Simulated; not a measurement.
# Hg3Os: a trial structure relaxed, part 3 of 4

Where does Hg3Os go from the start given, ReO3 type (Pm-3m, No. 221)?

DFT PBE, scalar-relativistic, plane waves, PAW. The steps go on from the part before.

## (4) Full relaxation

The input, input.yaml:

```yaml
crystal:
  lattice:
    - [5.2801921466, 0.0, 0.0]
    - [0.0, 5.2801921466, 0.0]
    - [0.0, 0.0, 5.2801921466]
  atoms:
    - { symbol: Hg, position: [0.5, 0.0, 0.0] }
    - { symbol: Hg, position: [0.0, 0.5, 0.0] }
    - { symbol: Hg, position: [0.0, 0.0, 0.5] }
    - { symbol: Os, position: [0.0, 0.0, 0.0] }
basis:
  ecutwfc: 420
kpoints:
  mp_grid: { grid: [10, 10, 10] }
hamiltonian:
  xc: pbe
scf:
  occupations: { method: gaussian, width: 0.1 }
output:
  forces: true
  stress: true
  eigenvalues: true
relax:
  adjacent_minimum: "off"
  f_tol: 0.01
  max_steps: 80
  cell: { stress_tol: 0.05 }
```

On the command line:

```console
dft run input.yaml --threads 1 --pin off --max-ram 2560MiB --backend cpu --events-out ev --progress --plain --runs-dir out
```

What it wrote, cut to the lines that bear on the results:

```text
Warning: RAYON_NUM_THREADS=1 ignored (pool sized by the plan → 1); use --threads N
[...]
Pseudopotentials: kind: paw
Pseudopotential: Hg, paw, valence charge 20, recommended cutoff 420 eV (normal), Hg.paw
Pseudopotential: Os, paw, valence charge 16, recommended cutoff 420 eV (normal), Os.paw
Functional definition: PBE
[...]
Crystal: 4 atoms, lattice volume = 147.214 Å³
[...]
  cell:  # Å, volume = 147.8010 Å³
    - [5.2872003881312315, -6.469920906925869e-35, -1.2839532962581572e-34]
    - [-6.469920906925869e-35, 5.2872003881312315, 0.0]
    - [-1.2839532962581572e-34, 0.0, 5.2872003881312315]
  atoms:
    - { symbol: Hg, position: [0.5, 1.3357404255574492e-37, -1.7809872339408047e-38] }
    - { symbol: Hg, position: [-9.20176736978517e-38, 0.5, -2.9683120566599556e-38] }
    - { symbol: Hg, position: [-2.819896454213983e-37, -6.827117727266628e-38, 0.5] }
    - { symbol: Os, position: [3.472925105755843e-37, 2.9683120345097563e-39, 5.936624103920759e-39] }
```

It took 68 s on 1 thread of Intel Xeon Platinum 8375C at 2.90GHz (Ice Lake), shared host; peak memory 0.62 GiB.

Relaxation path:

| step | E - E(step 1) (eV/cell) | largest force component (eV/Å) | pressure (GPa) | volume (Å³) |
| --- | --- | --- | --- | --- |
| 1 | 0.0000 | 0.0000 | 0.17 | 147.21 |
| 2 | 0.0000 | 0.0000 | -0.08 | 148.09 |
| 3 | -0.0002 | 0.0000 | 0.00 | 147.80 |
| 4 | -0.0003 | 0.0000 | 0.00 | 147.80 |

Step 1 is the start. Step 4 repeats the geometry before it on a plane-wave basis chosen anew for that cell, so its energy need not be comparable with the rows above.

|  | before | after | change |
| --- | --- | --- | --- |
| a (Å) | 5.280 | 5.287 | +0.1 % |
| b (Å) | 5.280 | 5.287 | +0.1 % |
| c (Å) | 5.280 | 5.287 | +0.1 % |
| volume (Å³/atom) | 36.80 | 36.95 | +0.4 % |
| shortest distance (Å) | 2.640 | 2.644 | +0.1 % |
| space group (0.01 Å) | Pm-3m | Pm-3m | same |

The run keeps the 48 symmetry operations of the start, so it could not have lowered the symmetry.

## (5) Stability test: the unmoved cell on a coarse mesh

The input, input.yaml:

```yaml
crystal:
  lattice:
    - [-5.2872003881, 0.0, 0.0]
    - [0.0, 0.0, -5.2872003881]
    - [0.0, -10.5744007763, 0.0]
  atoms:
    - { symbol: Hg, position: [0.5, 0.0, 1.0] }
    - { symbol: Hg, position: [0.5, 0.0, 0.5] }
    - { symbol: Hg, position: [1.0, 0.0, 0.75] }
    - { symbol: Hg, position: [1.0, 0.0, 0.25] }
    - { symbol: Hg, position: [1.0, 0.5, 0.5] }
    - { symbol: Hg, position: [0.0, 0.5, 0.0] }
    - { symbol: Os, position: [1.0, 1.0, 1.0] }
    - { symbol: Os, position: [1.0, 1.0, 0.5] }
basis:
  ecutwfc: 420
kpoints:
  mp_grid: { grid: [4, 4, 2] }
hamiltonian:
  xc: pbe
scf:
  occupations: { method: gaussian, width: 0.1 }
output:
  forces: true
  stress: true
  eigenvalues: true
```

On the command line:

```console
dft run input.yaml --threads 1 --pin off --max-ram 2560MiB --backend cpu --events-out ev --progress --plain --runs-dir out
```

What it wrote, cut to the lines that bear on the results:

```text
[...]
SCF converged after 9 iterations
Free energy (F): -105642.458595 eV
[...]
E sigma→0 (E₀):  -105642.418947 eV
Entropy (-TS):   -0.079295 eV (-9.912 meV/atom)
Fermi energy:    7.091892 eV
[...]
--- Forces (eV/Å), atoms counted from 1 ---
  atom   1  Hg    -0.00000000     0.00000000     0.00000000
  atom   2  Hg    -0.00000000     0.00000000     0.00000000
  atom   3  Hg     0.00000000     0.00000000     0.00000000
[...]
  atom   5  Hg     0.00000000     0.00000000    -0.00000000
  atom   6  Hg    -0.00000000     0.00000000     0.00000000
  atom   7  Os    -0.00000000     0.00000000     0.00000000
  atom   8  Os    -0.00000000     0.00000000     0.00000000
[...]
--- Stress (GPa, compression-positive) ---
       -0.116364       0.000000      -0.000000
        0.000000      -0.116341       0.000000
       -0.000000       0.000000      -0.116364
  P = ⅓ Tr σ = -0.1164 GPa (-1.164 kbar)
--- Band table (eV; the first three rows and the last of 12) ---
[...]
```

Run time: 15 s. Hardware: 1 thread of Intel Xeon Platinum 8375C at 2.90GHz (Ice Lake), shared host; peak memory 0.64 GiB.

The cell is 2 times the relaxed one, so that distortions of longer period can show.

(Part 3 of 4 ends here.)
